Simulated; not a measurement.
# BFH4SSi: vertical spin-state energies from a Python script

Wanted for BFH4SSi: vertical spin-state energies. SMILES: F[SiH2]BS.

Program: an electronic-structure code, driven from Python. Level of theory: Hartree-Fock/def2-SVP. These are calculated values, not measurements.

## 1. The structure

Bond lengths: F1–Si2 1.663 Å, Si2–B3 1.910 Å, B3–S4 1.967 Å, Si2–H5 1.488 Å, Si2–H6 1.488 Å, B3–H7 1.187 Å, S4–H8 1.416 Å. Angles: F1–Si2–B3 107.6°, F1–Si2–H5 108.8°, F1–Si2–H6 111.9°, B3–Si2–H5 109.9°, B3–Si2–H6 109.1°, H5–Si2–H6 109.4°, Si2–B3–S4 120.7°, Si2–B3–H7 123.2°, S4–B3–H7 116.0°, B3–S4–H8 89.1°.

No structure file is read: the coordinates are typed or built in the script.

## 2. Script

spin.py reads:

```python
'''Vertical spin-state energies of BFH4SSi.'''

import dft as az

GEOMETRY = '''
F    -2.21630   -0.33780   -0.24800
Si   -0.80300    0.40670   -0.70990
B     0.44350    0.22410    0.72590
S     2.15500   -0.70850    0.45940
H    -0.27840   -0.27040   -1.92690
H    -1.00640    1.85250   -0.99780
H     0.26920    0.69640    1.80080
H     1.52850   -1.92000    0.84060
'''

molecule = az.Crystal.molecule()
for line in GEOMETRY.strip().splitlines():
    symbol, *xyz = line.split()
    molecule = molecule.atom(symbol, [float(v) for v in xyz])

base = molecule.calculation()
base = base.basis(gaussian='def2-SVP')
base = base.functional('hf')
base = base.scf(lower_state_search='standard')
found = {}
for unpaired in [0, 2, 4]:
    r = base.spin('collinear', total=unpaired).run(threads=1).report
    s = unpaired / 2
    found[unpaired] = r['free_energy_ev']
    print(f'2S+1 = {unpaired + 1}: E = {found[unpaired]:.5f} eV, <S^2> = {abs(r["mean_field"]["state"]["spin_squared"]):.3f} (pure state {s * (s + 1):.2f})')
lowest = min(found, key=found.get)
for unpaired, e in found.items():
    print(f'multiplicity {unpaired + 1}: {(e - found[lowest]):.3f} eV above the lowest')
```

## 3. Launch

Launch:

```
> python spin.py
```

Standard output:

```text
2S+1 = 1: E = -22112.55151 eV, <S^2> = 0.000 (pure state 0.00)
2S+1 = 3: E = -22110.27948 eV, <S^2> = 2.017 (pure state 2.00)
2S+1 = 5: E = -22104.14662 eV, <S^2> = 6.021 (pure state 6.00)
multiplicity 1: 0.000 eV above the lowest
multiplicity 3: 2.272 eV above the lowest
multiplicity 5: 8.405 eV above the lowest
```

Wall time 14 s (1 thread of Arm Neoverse V2, shared host); peak memory 0.28 GiB.

Lines on the test bed's own set-up are left out of the output.

## 4. Run by run

The 3 runs, in the order started:

| run | 2S+1 | energy from run 1 (eV) | <S²> | SCF cycles | CPU time (s) |
| --- | --- | --- | --- | --- | --- |
| 1 | 1 | 0.0000 | 0.00 | 12 | 1.1 |
| 2 | 3 | 2.2720 | 2.02 | 76 | 3.4 |
| 3 | 5 | 8.4049 | 6.02 | 343 | 9.7 |

## 5. Outcome

| quantity | value |
| --- | --- |
| runs compared | 3 |
| lowest | run 1 (2S+1 = 1) |
| next above it by | 2.272 eV |

**Reading.** In order: multiplicity 1 (+0.00 eV), multiplicity 3 (+2.27 eV) and multiplicity 5 (+8.40 eV), all at the one geometry. Notes:
- The geometry is a force-field or estimated start, not a minimum of this method, and the basis set is short of its limit. All parts are taken at fixed geometry, without zero-point energy.
